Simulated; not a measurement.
# Alloy of GaAs and GaBi (3 of 32 As sites exchanged), 64 atoms

Wanted: the relaxed alloy cell and its gap (PBEsol and HSE06).

All numbers are computed with an electronic-structure code (PAW, plane waves).

## 1. Starting point

64 atoms (32 Ga, 29 As, 3 Bi); a = 11.442 Å, b = 11.442 Å, c = 11.442 Å, α = 90.00°, β = 90.00°, γ = 90.00°. All atoms were shaken off their sites by about 0.02 Å along each axis.

Steps to follow: (2) PBEsol cell relaxation at the single k point (¼, ¼, ¼), on 1 × NVIDIA GB200 with 8 threads of Arm Neoverse-V2; (3) HSE06 single point at the Γ point alone, on 1 × NVIDIA GB200 with 8 threads of Arm Neoverse-V2.

## 2. PBEsol relaxation of the cell and the positions

The input, in.yaml:

```yaml
crystal:
  lattice:
    - [11.441993, 0.000000, 0.000000]
    - [0.000000, 11.441993, 0.000000]
    - [0.000000, 0.000000, 11.441993]
  atoms:
    - { symbol: Ga, position: [0.999976, 0.998042, 0.998768] }
    - { symbol: Ga, position: [0.998368, 0.000367, 0.499638] }
    - { symbol: Ga, position: [0.001114, 0.499959, 0.001955] }
    - { symbol: Ga, position: [0.000353, 0.498968, 0.498626] }
    - { symbol: Ga, position: [0.500130, 0.998680, 0.003956] }
    - { symbol: Ga, position: [0.502181, 0.999319, 0.496735] }
    - { symbol: Ga, position: [0.501252, 0.499651, 0.999836] }
    - { symbol: Ga, position: [0.498038, 0.499350, 0.498602] }
    - { symbol: Ga, position: [0.254700, 0.251250, 0.998827] }
    - { symbol: Ga, position: [0.247062, 0.247499, 0.499565] }
    - { symbol: Ga, position: [0.247219, 0.750074, 0.001671] }
    - { symbol: Ga, position: [0.246476, 0.749837, 0.503842] }
    - { symbol: Ga, position: [0.749871, 0.251104, 0.999423] }
    - { symbol: Ga, position: [0.749638, 0.251536, 0.501208] }
    - { symbol: Ga, position: [0.748094, 0.752184, 0.998211] }
    - { symbol: Ga, position: [0.752348, 0.747141, 0.500457] }
    - { symbol: Ga, position: [0.250431, 0.001034, 0.248085] }
    - { symbol: Ga, position: [0.250890, 0.995476, 0.746296] }
    - { symbol: Ga, position: [0.249459, 0.500120, 0.250399] }
    - { symbol: Ga, position: [0.247750, 0.498764, 0.752645] }
    - { symbol: Ga, position: [0.752102, 0.997434, 0.250194] }
    - { symbol: Ga, position: [0.751748, 0.002626, 0.750609] }
    - { symbol: Ga, position: [0.749325, 0.501601, 0.247744] }
    - { symbol: Ga, position: [0.748708, 0.500254, 0.748182] }
    - { symbol: Ga, position: [0.002011, 0.251809, 0.249836] }
    - { symbol: Ga, position: [0.997963, 0.249926, 0.750294] }
    - { symbol: Ga, position: [0.998728, 0.753265, 0.252093] }
    - { symbol: Ga, position: [0.001951, 0.752535, 0.748764] }
    - { symbol: Ga, position: [0.499599, 0.247720, 0.253872] }
    - { symbol: Ga, position: [0.500552, 0.250360, 0.750790] }
    - { symbol: Ga, position: [0.502755, 0.749375, 0.247652] }
    - { symbol: Ga, position: [0.499138, 0.748381, 0.751969] }
    - { symbol: As, position: [0.123909, 0.123357, 0.127467] }
    - { symbol: As, position: [0.124331, 0.120809, 0.624183] }
    - { symbol: As, position: [0.125948, 0.623394, 0.126632] }
    - { symbol: As, position: [0.126595, 0.628781, 0.624251] }
    - { symbol: As, position: [0.625903, 0.129466, 0.122772] }
    - { symbol: As, position: [0.622004, 0.125205, 0.623039] }
    - { symbol: As, position: [0.625691, 0.626947, 0.124890] }
    - { symbol: As, position: [0.625549, 0.624961, 0.625349] }
    - { symbol: As, position: [0.375210, 0.376858, 0.125838] }
    - { symbol: As, position: [0.373300, 0.872877, 0.122758] }
    - { symbol: As, position: [0.377076, 0.875465, 0.623270] }
    - { symbol: As, position: [0.875796, 0.376949, 0.125991] }
    - { symbol: As, position: [0.874430, 0.377329, 0.628417] }
    - { symbol: As, position: [0.871459, 0.875215, 0.125385] }
    - { symbol: As, position: [0.874546, 0.875979, 0.624765] }
    - { symbol: As, position: [0.375453, 0.127021, 0.374364] }
    - { symbol: As, position: [0.375677, 0.120704, 0.875946] }
    - { symbol: As, position: [0.376861, 0.629849, 0.876605] }
    - { symbol: As, position: [0.874976, 0.126703, 0.377284] }
    - { symbol: As, position: [0.875612, 0.124526, 0.876997] }
    - { symbol: As, position: [0.875995, 0.623847, 0.377229] }
    - { symbol: As, position: [0.873650, 0.625438, 0.875493] }
    - { symbol: As, position: [0.127948, 0.375014, 0.375403] }
    - { symbol: As, position: [0.124805, 0.873545, 0.377325] }
    - { symbol: As, position: [0.127164, 0.875327, 0.875760] }
    - { symbol: As, position: [0.621112, 0.374069, 0.377877] }
    - { symbol: As, position: [0.623866, 0.379866, 0.872473] }
    - { symbol: As, position: [0.621788, 0.876301, 0.374468] }
    - { symbol: As, position: [0.624349, 0.876259, 0.873756] }
    - { symbol: Bi, position: [0.374459, 0.374943, 0.626550] }
    - { symbol: Bi, position: [0.375922, 0.627779, 0.378646] }
    - { symbol: Bi, position: [0.127316, 0.378292, 0.874411] }
  symmetry: { detect: false }
kpoints:
  mp_grid: { grid: [1, 1, 1], shift: [0.25, 0.25, 0.25] }
hamiltonian:
  xc: pbesol
scf:
  occupations: { method: fermi_dirac, width: 0.01 }
relax:
  f_tol: 0.03
  max_steps: 80
  escape_saddle: false
  adjacent_minimum: "off"
  cell: { fix: [shape] }
output:
  forces: true
  eigenvalues: true
  populations: true
```

Command:

```sh
dft run in.yaml --threads 8 --pin off --max-ram 118750MiB --runs-dir r --events-out ev --progress --plain --backend cuda --devices 0, --max-vram 170GiB
```

From the report of the run (the log itself wasn't saved):

```csv
item,value
plane waves,29279
k points,1
bands,538
electrons,896
SCF iterations of the last step,5
free energy (eV),-296102.9703
E at zero smearing (eV),-296102.9703
Fermi energy (eV),8.418
largest force (eV/Å),0.017 on atom 36
pressure (GPa),0.00
```

Run time: 5.4 s. Hardware: 1 × NVIDIA GB200 with 8 threads of Arm Neoverse-V2, shared host; peak host memory 2.1 GiB.

Step by step (solves on a freshly chosen basis count as rows, and their energies jump a little):

```csv
accepted step,energy change (eV),largest force component (eV/Å),SCF cycles,pressure (GPa)
1,0.000,3.176,9,0.51
2,-2.111,0.430,7,-0.28
3,-2.242,0.069,6,0.12
4,-2.247,0.016,6,0.00
5,-2.247,0.016,5,0.00
```

Largest shifts, less the median shift:

```csv
atom,shift (Å),dx,dy,dz
Ga8,0.272,0.272,0.011,0.008
Ga20,0.267,0.030,0.264,-0.030
Ga3,0.195,-0.139,0.112,0.079
Ga30,0.187,0.101,-0.110,0.113
Ga19,0.177,-0.097,-0.104,-0.104
Ga9,0.174,0.058,-0.127,0.105
Ga31,0.164,0.070,0.124,-0.081
Ga12,0.161,-0.064,0.141,0.044
```

|  | before | after | change |
| --- | --- | --- | --- |
| a (Å) | 11.442 | 11.440 | -0.02 % |
| b (Å) | 11.442 | 11.440 | -0.02 % |
| c (Å) | 11.442 | 11.440 | -0.02 % |
| volume (Å³/atom) | 23.406 | 23.392 | -0.06 % |

Bond lengths by pair after relaxation (within a distance cut, which drops stretched bonds):

```csv
pair,count,mean (Å),spread (Å),least,most
As–Ga,116,2.460,0.014,2.422,2.486
Bi–Ga,12,2.651,0.010,2.632,2.662
```

Spacing of the frontier levels at the single k point (¼, ¼, ¼): 0.86 eV (7.988 to 8.848 eV).

## 3. HSE06 on the final geometry

The input, in.yaml:

```yaml
crystal:
  lattice:
    - [11.439769, 0.000000, 0.000000]
    - [0.000000, 11.439769, 0.000000]
    - [0.000000, 0.000000, 11.439769]
  atoms:
    - { symbol: Ga, position: [0.999908, 0.999934, 0.000203] }
    - { symbol: Ga, position: [0.996684, 0.999027, 0.498621] }
    - { symbol: Ga, position: [0.988686, 0.509201, 0.008978] }
    - { symbol: Ga, position: [0.998860, 0.500261, 0.499799] }
    - { symbol: Ga, position: [0.501885, 0.998269, 0.000614] }
    - { symbol: Ga, position: [0.499782, 0.000537, 0.500222] }
    - { symbol: Ga, position: [0.500558, 0.500132, 0.000515] }
    - { symbol: Ga, position: [0.521474, 0.499773, 0.499438] }
    - { symbol: Ga, position: [0.259469, 0.239637, 0.008067] }
    - { symbol: Ga, position: [0.240224, 0.240814, 0.490740] }
    - { symbol: Ga, position: [0.250103, 0.752234, 0.001577] }
    - { symbol: Ga, position: [0.240584, 0.761672, 0.507780] }
    - { symbol: Ga, position: [0.750784, 0.250480, 0.001362] }
    - { symbol: Ga, position: [0.750890, 0.248279, 0.499107] }
    - { symbol: Ga, position: [0.749792, 0.751811, 0.998861] }
    - { symbol: Ga, position: [0.751664, 0.751658, 0.500338] }
    - { symbol: Ga, position: [0.250054, 0.998172, 0.250334] }
    - { symbol: Ga, position: [0.250155, 0.000648, 0.751410] }
    - { symbol: Ga, position: [0.240619, 0.490495, 0.241420] }
    - { symbol: Ga, position: [0.250066, 0.521326, 0.750095] }
    - { symbol: Ga, position: [0.750984, 0.001191, 0.250267] }
    - { symbol: Ga, position: [0.750053, 0.998004, 0.750039] }
    - { symbol: Ga, position: [0.750593, 0.500486, 0.249824] }
    - { symbol: Ga, position: [0.751690, 0.500313, 0.751687] }
    - { symbol: Ga, position: [0.997165, 0.248594, 0.248905] }
    - { symbol: Ga, position: [0.991130, 0.241177, 0.741020] }
    - { symbol: Ga, position: [0.999982, 0.751246, 0.251508] }
    - { symbol: Ga, position: [0.996442, 0.752913, 0.752131] }
    - { symbol: Ga, position: [0.501165, 0.250055, 0.251299] }
    - { symbol: Ga, position: [0.509057, 0.240244, 0.760728] }
    - { symbol: Ga, position: [0.508546, 0.759732, 0.240681] }
    - { symbol: Ga, position: [0.501425, 0.752220, 0.751020] }
    - { symbol: As, position: [0.124761, 0.122305, 0.127626] }
    - { symbol: As, position: [0.121892, 0.119288, 0.622424] }
    - { symbol: As, position: [0.122685, 0.627546, 0.125285] }
    - { symbol: As, position: [0.118042, 0.632077, 0.624923] }
    - { symbol: As, position: [0.625381, 0.124952, 0.125285] }
    - { symbol: As, position: [0.627666, 0.122467, 0.625324] }
    - { symbol: As, position: [0.627865, 0.625726, 0.122582] }
    - { symbol: As, position: [0.630756, 0.628712, 0.628533] }
    - { symbol: As, position: [0.377397, 0.372776, 0.125259] }
    - { symbol: As, position: [0.375069, 0.877979, 0.123121] }
    - { symbol: As, position: [0.375527, 0.877725, 0.627568] }
    - { symbol: As, position: [0.872338, 0.374915, 0.127546] }
    - { symbol: As, position: [0.872319, 0.374824, 0.622848] }
    - { symbol: As, position: [0.874850, 0.875291, 0.125317] }
    - { symbol: As, position: [0.874403, 0.875859, 0.625027] }
    - { symbol: As, position: [0.374840, 0.122663, 0.372665] }
    - { symbol: As, position: [0.377956, 0.118982, 0.878090] }
    - { symbol: As, position: [0.378427, 0.631185, 0.878834] }
    - { symbol: As, position: [0.874714, 0.124633, 0.374604] }
    - { symbol: As, position: [0.872397, 0.122649, 0.875205] }
    - { symbol: As, position: [0.874622, 0.625729, 0.374988] }
    - { symbol: As, position: [0.872163, 0.628158, 0.875622] }
    - { symbol: As, position: [0.118905, 0.372161, 0.372364] }
    - { symbol: As, position: [0.121597, 0.878476, 0.374731] }
    - { symbol: As, position: [0.124734, 0.875542, 0.875557] }
    - { symbol: As, position: [0.631631, 0.371536, 0.371924] }
    - { symbol: As, position: [0.627664, 0.375477, 0.877667] }
    - { symbol: As, position: [0.627381, 0.877653, 0.375412] }
    - { symbol: As, position: [0.625734, 0.875646, 0.875040] }
    - { symbol: Bi, position: [0.376687, 0.372832, 0.625304] }
    - { symbol: Bi, position: [0.374599, 0.627050, 0.373727] }
    - { symbol: Bi, position: [0.123155, 0.375366, 0.877347] }
kpoints:
  mp_grid: { grid: [1, 1, 1] }
hamiltonian:
  xc: hse06
scf:
  occupations: { method: fermi_dirac, width: 0.01 }
output:
  forces: true
  eigenvalues: true
  populations: true
  eigenstates: { kpoints: [[0, 0, 0]], e_range: [-6.0, 6.0], localisation: true }
```

Command:

```sh
dft run in.yaml --threads 8 --pin off --max-ram 118750MiB --runs-dir r --events-out ev --progress --plain --backend cuda --devices 0, --max-vram 170GiB
```

From the report of the run (the log itself wasn't saved):

```csv
item,value
plane waves,29279
k points,1
bands,538
electrons,896
SCF iterations,40
outer exchange loops,2
free energy (eV),-299151.0976
E at zero smearing (eV),-299151.0976
Fermi energy (eV),8.410
largest force (eV/Å),0.158 on atom 20
```

Run time: 37 s. Hardware: 1 × NVIDIA GB200 with 8 threads of Arm Neoverse-V2, shared host; peak host memory 5.6 GiB.

The semilocal start had a very small gap; under exact exchange a lower state may exist.

Top filled level 7.944 eV, lowest empty level 8.875 eV: 0.93 eV apart at the Γ point alone.

Frontier states and how far they spread:

```csv
level (eV),spin,filling,atoms sharing it,main element,its share,largest atom
-0.12,both,2.00,47.8,As,0.61,–
-0.09,both,2.00,44.1,As,0.58,–
0.00,both,2.00,32.3,As,0.49,–
0.93,both,0.00,55.2,Ga,0.58,–
1.37,both,0.00,58.9,Ga,0.55,–
1.43,both,0.00,55.5,Ga,0.55,–
1.43,both,0.00,57.3,Ga,0.55,–
1.46,both,0.00,55.5,Ga,0.56,–
```

On these atoms HSE06 leaves forces up to 0.16 eV/Å (on Ga20), as they were relaxed at another level of theory (and may have been on other k points).

## 4. Summary of results

| level | time | k points | top filled to lowest empty (eV) |
| --- | --- | --- | --- |
| PBEsol, relaxation | 5.4 s (GPU) | (¼, ¼, ¼) | 0.86 |
| HSE06 | 37 s (GPU) | Γ | 0.93 |

```
     quantity                                                                         value
   relaxation                                              5 recorded steps, 2.25 eV gained
largest shift                                                                  0.27 Å (Ga8)
 relaxed cell  a = 11.440 Å, b = 11.440 Å, c = 11.440 Å, α = 90.00°, β = 90.00°, γ = 90.00°
   mean bonds                                                    As–Ga 2.460, Bi–Ga 2.651 Å
```

**Reading.** Relaxation gains 2.25 eV, with shifts up to 0.27 Å (Ga8), while the volume changes by -0.1 %. The mean lengths of the listed bonds run from As–Ga 2.46 Å to Bi–Ga 2.65 Å. The relaxation ran on other k points, so part of any difference from the later rows can come from the mesh. No spin–orbit coupling is included; with elements this heavy it would shift the edges. With one k point the spacing samples only the states that fold onto it, so it can exceed the gap over the zone.
